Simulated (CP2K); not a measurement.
# PM3 run of C3H11AlO (SMILES C[Al-](C)(C)[OH2+])

Aim: the energy change on altering one bond length of C3H11AlO at PM3, from 2 runs. 

The calculation is run with CP2K 2026.2.

6 further runs of the same task are left out: 2 that didn't finish, 4 set aside as unsound or not needed.

### Step 1. The system as given

C3H11AlO: 16 atoms, total charge 0, spin state singlet. SMILES: `C[Al-](C)(C)[OH2+]`. Geometry: relaxed at PBE0-D4/def2-TZVP. This is one conformer, not always the lowest.

Bond lengths: C1–Al2 1.979 Å, Al2–C3 1.979 Å, Al2–C4 1.966 Å, Al2–O5 2.056 Å, C1–H6 1.097 Å, C1–H7 1.096 Å, C1–H8 1.097 Å, C3–H9 1.097 Å, C3–H10 1.097 Å, C3–H11 1.096 Å, C4–H12 1.095 Å, C4–H13 1.096 Å, C4–H14 1.095 Å, O5–H15 0.964 Å, O5–H16 0.964 Å. Some angles: C1–Al2–C3 117.8°, C1–Al2–C4 117.9°, C1–Al2–O5 96.3°, C3–Al2–C4 118.0°, C3–Al2–O5 96.3°, C4–Al2–O5 102.6°, Al2–C1–H6 113.5°, Al2–C1–H7 110.5°, Al2–C1–H8 113.0°, Al2–C3–H9 113.0°.

### Step 2. A single-point energy at PM3

Input file run.inp:

```
&GLOBAL
 PROJECT_NAME run
 RUN_TYPE ENERGY
 PRINT_LEVEL MEDIUM
&END GLOBAL

&FORCE_EVAL
 METHOD Quickstep
 &DFT
  &QS
   METHOD PM3
   EPS_DEFAULT 1.0E-10
   &SE
    &COULOMB
     CUTOFF [angstrom] 50
     RC_RANGE [angstrom] 0
    &END COULOMB
    &EXCHANGE
     CUTOFF [angstrom] 50
     RC_RANGE [angstrom] 0
    &END EXCHANGE
   &END SE
  &END QS
  # cluster boundary conditions
  &POISSON
   PERIODIC NONE
   POISSON_SOLVER ANALYTIC
  &END POISSON
  # SCF settings
  &SCF
   SCF_GUESS ATOMIC
   EPS_SCF 1.0E-07
   MAX_SCF 150
   ADDED_MOS 2
   &DIAGONALIZATION
    ALGORITHM STANDARD
   &END DIAGONALIZATION
   &MIXING
    METHOD DIRECT_P_MIXING
    ALPHA 0.4
   &END MIXING
  &END SCF
  &PRINT
   &MOMENTS
    PERIODIC F
    REFERENCE COM
    MAX_MOMENT 1
   &END MOMENTS
   &MO ON
    ENERGIES T
    OCCUPATION_NUMBERS T
    NDIGITS 6
    &EACH
     QS_SCF 0
    &END EACH
    ADD_LAST NUMERIC
   &END MO
   &HIRSHFELD OFF
   &END HIRSHFELD
  &END PRINT
 &END DFT
 &SUBSYS
  &CELL
   ABC 14.5 14.5 14.5
   PERIODIC NONE
  &END CELL
  &COORD
   UNIT bohr
   C     -1.2056075     1.3664799    -3.2365528
   Al     0.1617228    -0.2655632    -0.1617228
   C      3.2105124     1.2365801     1.3993044
   C     -0.3982598    -3.9138874     0.2693427
   O     -2.3966263     1.2824248     2.3198089
   H     -1.1069071     3.4356733    -3.1874955
   H     -0.1304856     0.7835560    -4.9081101
   H     -3.1732470     0.8420620    -3.6239656
   H      3.4838046     0.6498768     3.3685502
   H      3.2263294     3.3081735     1.3549903
   H      4.9161792     0.6313386     0.3923071
   H     -0.0313695    -4.5452071     2.2056694
   H      0.8581435    -5.0109301    -0.9586203
   H     -2.3313740    -4.4774604    -0.2082100
   H     -1.5284861     2.3090752     3.5481120
   H     -3.5543292     2.3677890     1.4265543
  &END COORD
  &TOPOLOGY
   &CENTER_COORDINATES
   &END CENTER_COORDINATES
  &END TOPOLOGY
 &END SUBSYS
&END FORCE_EVAL
```

Started as:

```
$ OMP_NUM_THREADS=1 cp2k.psmp run.inp > run.out
```

Log:

```text
CP2K| version string:                                       CP2K version 2026.2
 CP2K| Input file name                                                   run.inp

 GLOBAL| Basis set file name                                           BASIS_SET
 GLOBAL| Potential file name                                           POTENTIAL
 GLOBAL| Coordinate file name                                      __STD_INPUT__
 GLOBAL| Method name                                                        CP2K
 GLOBAL| Project name                                                        run
 GLOBAL| Run type                                                         ENERGY
 GLOBAL| FFT library                                                       FFTW3
 GLOBAL| Diagonalization library                                       ScaLAPACK
 GLOBAL| Global print level                                               MEDIUM
 GLOBAL| Total number of message passing processes                             1
 GLOBAL| Number of threads for this process                                    1
 GLOBAL| CPU model name                     Intel(R) Xeon(R) Processor @ 2.70GHz

 CELL| Volume [angstrom^3]:                                          3048.625000
 CELL| Vector a [angstrom]:      14.500     0.000     0.000   |a| =    14.500000
 CELL| Vector b [angstrom]:       0.000    14.500     0.000   |b| =    14.500000
 CELL| Vector c [angstrom]:       0.000     0.000    14.500   |c| =    14.500000
 CELL| Angle (b,c), alpha [degree]:                                    90.000000
 CELL| Angle (a,c), beta  [degree]:                                    90.000000
 CELL| Angle (a,b), gamma [degree]:                                    90.000000
 CELL| Numerically orthorhombic:                                             YES
 CELL| Periodicity                                                          NONE

 GENERATE|  Preliminary Number of Bonds generated:                             0
 GENERATE|  Achieved consistency in connectivity generation.

                                   2008 - 2015

 SEMIEMPIRICAL|                             Coulomb Integral cutoff/taper values
 SEMIEMPIRICAL| Cutoff [a.u.]                                             94.486
 SEMIEMPIRICAL| Taper  [a.u.]                                             94.486
 SEMIEMPIRICAL| Range  [a.u.]                                              0.000

 SEMIEMPIRICAL|                            Exchange Integral cutoff/taper values
 SEMIEMPIRICAL| Cutoff [a.u.]                                             94.486
 SEMIEMPIRICAL| Taper  [a.u.]                                             94.486
 SEMIEMPIRICAL| Range  [a.u.]                                              0.000

 ATOMIC KIND INFORMATION

  1. Atomic kind: C                                     Number of atoms:       3

     Orbital Basis Set                                             Carbon_STO-6G

       Number of orbital shell sets:                                           2
       Number of orbital shells:                                               2
       Number of primitive Cartesian functions:                               12
       Number of Cartesian basis functions:                                    4
       Number of spherical basis functions:                                    4
       Norm type:                                                              2

     AE Potential information for                                         Carbon
       Gaussian exponent of the core charge distribution:               3.373250
       Electronic configuration (s p d ...):                       2   2   0   0

  2. Atomic kind: Al                                    Number of atoms:       1

     Orbital Basis Set                                          Aluminium_STO-6G

       Number of orbital shell sets:                                           2
       Number of orbital shells:                                               2
       Number of primitive Cartesian functions:                               12
       Number of Cartesian basis functions:                                    4
       Number of spherical basis functions:                                    4
       Norm type:                                                              2

     AE Potential information for                                      Aluminium
       Gaussian exponent of the core charge distribution:               1.436369
       Electronic configuration (s p d ...):                       2   1   0   0

  3. Atomic kind: O                                     Number of atoms:       1

     Orbital Basis Set                                             Oxygen_STO-6G

       Number of orbital shell sets:                                           2
       Number of orbital shells:                                               2
       Number of primitive Cartesian functions:                               12
       Number of Cartesian basis functions:                                    4
       Number of spherical basis functions:                                    4
       Norm type:                                                              2

     AE Potential information for                                         Oxygen
       Gaussian exponent of the core charge distribution:               3.753049
       Electronic configuration (s p d ...):                       2   4   0   0

  4. Atomic kind: H                                     Number of atoms:      11

     Orbital Basis Set                                           Hydrogen_STO-6G

       Number of orbital shell sets:                                           1
       Number of orbital shells:                                               1
       Number of primitive Cartesian functions:                                6
       Number of Cartesian basis functions:                                    1
       Number of spherical basis functions:                                    1
       Norm type:                                                              2

     AE Potential information for                                       Hydrogen
       Gaussian exponent of the core charge distribution:              12.500000
       Electronic configuration (s p d ...):                       1   0   0   0

 MOLECULE KIND INFORMATION

 All atoms are their own molecule, skipping detailed information

 TOTAL NUMBERS AND MAXIMUM NUMBERS

  Total number of            - Atomic kinds:                                   4
                             - Atoms:                                         16
                             - Shell sets:                                    21
                             - Shells:                                        21
                             - Primitive Cartesian functions:                126
                             - Cartesian basis functions:                     31
                             - Spherical basis functions:                     31

  Maximum angular momentum of the orbital basis functions:                     1

 MODULE QUICKSTEP: ATOMIC COORDINATES IN ANGSTROM

   Atom Kind Element         X             Y             Z       Z(eff)     Mass
      1    1 C     6      6.251690      8.389905      5.897130   4.0000  12.0107
      2    2 Al   13      6.975250      7.526265      7.524260   3.0000  26.9815
      3    1 C     6      8.588600      8.321165      8.350320   4.0000  12.0107
      4    1 C     6      6.678920      5.595655      7.752370   4.0000  12.0107
      5    3 O     8      5.621430      8.345425      8.837430   6.0000  15.9994
      6    4 H     1      6.303920      9.484875      5.923090   1.0000   1.0079
      7    4 H     1      6.820620      8.081435      5.012580   1.0000   1.0079
      8    4 H     1      5.210460      8.112395      5.692120   1.0000   1.0079
      9    4 H     1      8.733220      8.010695      9.392400   1.0000   1.0079
     10    4 H     1      8.596970      9.417405      8.326870   1.0000   1.0079
     11    4 H     1      9.491200      8.000885      7.817440   1.0000   1.0079
     12    4 H     1      6.873070      5.261575      8.777030   1.0000   1.0079
     13    4 H     1      7.343780      5.015125      7.102560   1.0000   1.0079
     14    4 H     1      5.655960      5.297425      7.499660   1.0000   1.0079
     15    4 H     1      6.080830      8.888705      9.487420   1.0000   1.0079
     16    4 H     1      5.008800      8.919775      8.364740   1.0000   1.0079

 SCF PARAMETERS         Density guess:                                    ATOMIC
                        --------------------------------------------------------
                        max_scf:                                             150
                        max_scf_history:                                       0
                        max_diis:                                              4
                        --------------------------------------------------------
                        eps_scf:                                        1.00E-07
                        eps_scf_history:                                0.00E+00
                        eps_diis:                                       1.00E-01
                        eps_eigval:                                     1.00E-05
                        --------------------------------------------------------
                        level_shift [a.u.]:                             0.000000
                        added MOs                                         2    0
                        --------------------------------------------------------
                        Mixing method:                           DIRECT_P_MIXING
                        --------------------------------------------------------
                        No outer SCF

 PW_GRID| Information for grid number                                          1
 PW_GRID| Cutoff [a.u.]                                                      1.0
 PW_GRID| spherical cutoff:                                                   NO
 PW_GRID|   Bounds   1             -7       7                Points:          15
 PW_GRID|   Bounds   2             -7       7                Points:          15
 PW_GRID|   Bounds   3             -7       7                Points:          15
 PW_GRID| Volume element (a.u.^3)   6.096         Volume (a.u.^3)     20573.1415
 PW_GRID| Grid span                                                    FULLSPACE

 POISSON| Solver                                                        ANALYTIC
 POISSON| Periodicity                                                       NONE

 Extrapolation method: initial_guess

 Number of electrons:                                                         32
 Number of occupied orbitals:                                                 16
 Number of molecular orbitals:                                                18

 Number of orbital functions:                                                 31
 Number of independent orbital functions:                                     31

 SCF WAVEFUNCTION OPTIMIZATION

  Step     Update method      Time    Convergence         Total energy    Change
  ------------------------------------------------------------------------------
     1 P_Mix/Diag. 0.40E+00    0.0     0.88976817       -23.4113736629 -2.34E+01
     2 P_Mix/Diag. 0.40E+00    0.0     0.52393212       -26.1669208621 -2.76E+00
     3 P_Mix/Diag. 0.40E+00    0.0     0.31027268       -28.2337671527 -2.07E+00
     4 P_Mix/Diag. 0.40E+00    0.0     0.18409928       -29.6342039709 -1.40E+00
     5 P_Mix/Diag. 0.40E+00    0.0     0.11755187       -30.5357287654 -9.02E-01
     6 P_Mix/Diag. 0.40E+00    0.0     0.07713904       -31.1000989042 -5.64E-01
     7 DIIS/Diag.  0.58E-02    0.0     0.06244495       -31.4478200560 -3.48E-01
     8 DIIS/Diag.  0.54E-03    0.0     0.00287346       -31.9852059963 -5.37E-01
     9 DIIS/Diag.  0.74E-03    0.0     0.00486142       -31.9851978486  8.15E-06
    10 DIIS/Diag.  0.20E-02    0.0     0.01110033       -31.9851152436  8.26E-05
    11 DIIS/Diag.  0.16E-02    0.0     0.00471579       -31.9851847540 -6.95E-05
    12 DIIS/Diag.  0.10E-03    0.0     0.00027703       -31.9852141815 -2.94E-05
    13 DIIS/Diag.  0.61E-04    0.0     0.00032770       -31.9852144398 -2.58E-07
    14 DIIS/Diag.  0.26E-04    0.0     0.00020145       -31.9852145386 -9.88E-08
    15 DIIS/Diag.  0.98E-05    0.0     0.00008102       -31.9852145575 -1.90E-08
    16 DIIS/Diag.  0.35E-05    0.0     0.00003141       -31.9852145598 -2.26E-09
    17 DIIS/Diag.  0.10E-05    0.0     0.00000727       -31.9852145601 -3.26E-10
    18 DIIS/Diag.  0.22E-06    0.0     0.00000071       -31.9852145601 -1.80E-11
    19 DIIS/Diag.  0.45E-07    0.0     0.00000017       -31.9852145601 -4.12E-13
    20 DIIS/Diag.  0.25E-07    0.0     0.00000023       -31.9852145601  4.26E-14
    21 DIIS/Diag.  0.14E-07    0.0     0.00000018       -31.9852145601 -3.55E-14
    22 DIIS/Diag.  0.27E-07    0.0     0.00000007       -31.9852145601 -8.53E-14

  *** SCF run converged in    22 steps ***

  Core-core repulsion energy [eV]:                           2261.40205409796499
  Core Hamiltonian energy [eV]:                             -1322.26646552247462
  Two-electron integral energy [eV]:                        -3618.99507941163392
  Electronic energy [eV]:                                   -3131.76400522829135

  Total energy [eV]:                                         -870.36195113032670

  Atomic reference energy [eV]:                               866.81738009246078
  Heat of formation [kcal/mol]:                               -81.73975643849549

 MO| EIGENVALUES AND OCCUPATION NUMBERS
 MO|
 MO|  Index      Eigenvalue [a.u.]        Eigenvalue [eV]             Occupation
 MO|      1              -1.446410             -39.358821               2.000000
 MO|      2              -1.037677             -28.236618               2.000000
 MO|      3              -1.019043             -27.729565               2.000000
 MO|      4              -1.011324             -27.519519               2.000000
 MO|      5              -0.710481             -19.333180               2.000000
 MO|      6              -0.623865             -16.976241               2.000000
 MO|      7              -0.547624             -14.901600               2.000000
 MO|      8              -0.488709             -13.298450               2.000000
 MO|      9              -0.484708             -13.189575               2.000000
 MO|     10              -0.483854             -13.166336               2.000000
 MO|     11              -0.466322             -12.689263               2.000000
 MO|     12              -0.463609             -12.615441               2.000000
 MO|     13              -0.462131             -12.575226               2.000000
 MO|     14              -0.386148             -10.507613               2.000000
 MO|     15              -0.362449              -9.862731               2.000000
 MO|     16              -0.358500              -9.755278               2.000000
 MO|     17              -0.017100              -0.465322               0.000000
 MO|     18               0.044078               1.199426               0.000000
 MO| Sum:                                                              32.000000
 MO| E(Fermi):           -0.358500 a.u.         -9.755278 eV
 MO| Band gap:            0.341400 a.u.          9.289956 eV

 POPULATION ANALYSIS

  # Atom   Element   Kind        Atomic population                    Net charge
       1      C         1                 4.340486                     -0.340486
       3      C         1                 4.340527                     -0.340527
       4      C         1                 4.305905                     -0.305905
       2      Al        2                 2.543335                      0.456665
       5      O         3                 6.226078                     -0.226078
       6      H         4                 0.974040                      0.025960
       7      H         4                 0.953276                      0.046724
       8      H         4                 0.968769                      0.031231
       9      H         4                 0.968803                      0.031197
      10      H         4                 0.974009                      0.025991
      11      H         4                 0.953262                      0.046738
      12      H         4                 0.967081                      0.032919
      13      H         4                 0.958688                      0.041312
      14      H         4                 0.967082                      0.032918
      15      H         4                 0.779319                      0.220681
      16      H         4                 0.779341                      0.220659
 # Total charge                          32.000000                      0.000000

 SE_DIPOLE| Dipole type                                             non-periodic
 SE_DIPOLE| Moment [a.u.]           0.78503818      -1.00579134      -0.77620203
 SE_DIPOLE| Moment [Debye]          1.99536784      -2.55646636      -1.97290859
 SE_DIPOLE| Derivative [a.u.]       0.00000000       0.00000000       0.00000000

 ENERGY| Total FORCE_EVAL ( QS ) energy [hartree]            -31.985214560141607

 MEMORY| Estimated peak process memory [MiB]                                 187

 -------------------------------------------------------------------------------
 ----                             MULTIGRID INFO                            ----
 -------------------------------------------------------------------------------
 total grid count     :          1806              cutoff [a.u.]            1.00

 -------------------------------------------------------------------------------
 -                                                                             -
 -                                T I M I N G                                  -
 -                                                                             -
 -------------------------------------------------------------------------------
 SUBROUTINE                       CALLS  ASD         SELF TIME        TOTAL TIME
                                MAXIMUM       AVERAGE  MAXIMUM  AVERAGE  MAXIMUM
 CP2K                                 1  1.0    0.011    0.011    0.171    0.171
 qs_energies                          1  2.0    0.000    0.000    0.149    0.149
 scf_env_do_scf                       1  3.0    0.000    0.000    0.143    0.143
 scf_env_do_scf_inner_loop           22  4.0    0.004    0.004    0.143    0.143
 qs_scf_new_mos                      22  5.0    0.001    0.001    0.101    0.101
 calculate_dm_sparse                 22  6.0    0.000    0.000    0.050    0.050
 cp_dbcsr_plus_fm_fm_t               22  7.0    0.001    0.001    0.050    0.050
 dbcsr_multiply_generic              22  8.0    0.002    0.002    0.037    0.037
 qs_ks_update_qs_env                 22  5.0    0.001    0.001    0.031    0.031
 rebuild_ks_matrix                   22  6.0    0.000    0.000    0.029    0.029
 build_se_fock_matrix                22  7.0    0.001    0.001    0.029    0.029
 make_m2s                            44  9.0    0.001    0.001    0.022    0.022
 copy_dbcsr_to_fm                    22  6.0    0.001    0.001    0.021    0.021
 build_fock_matrix_coulomb           22  8.0    0.007    0.007    0.020    0.020
 dbcsr_complete_redistribute         66  8.3    0.009    0.009    0.019    0.019
 -------------------------------------------------------------------------------

 -------------------------------------------------------------------------------
```

It took 1.8 s on 1 thread of Intel Xeon at 2.70GHz, shared host; peak memory 0.29 GiB.

[end of part 1 of 2]
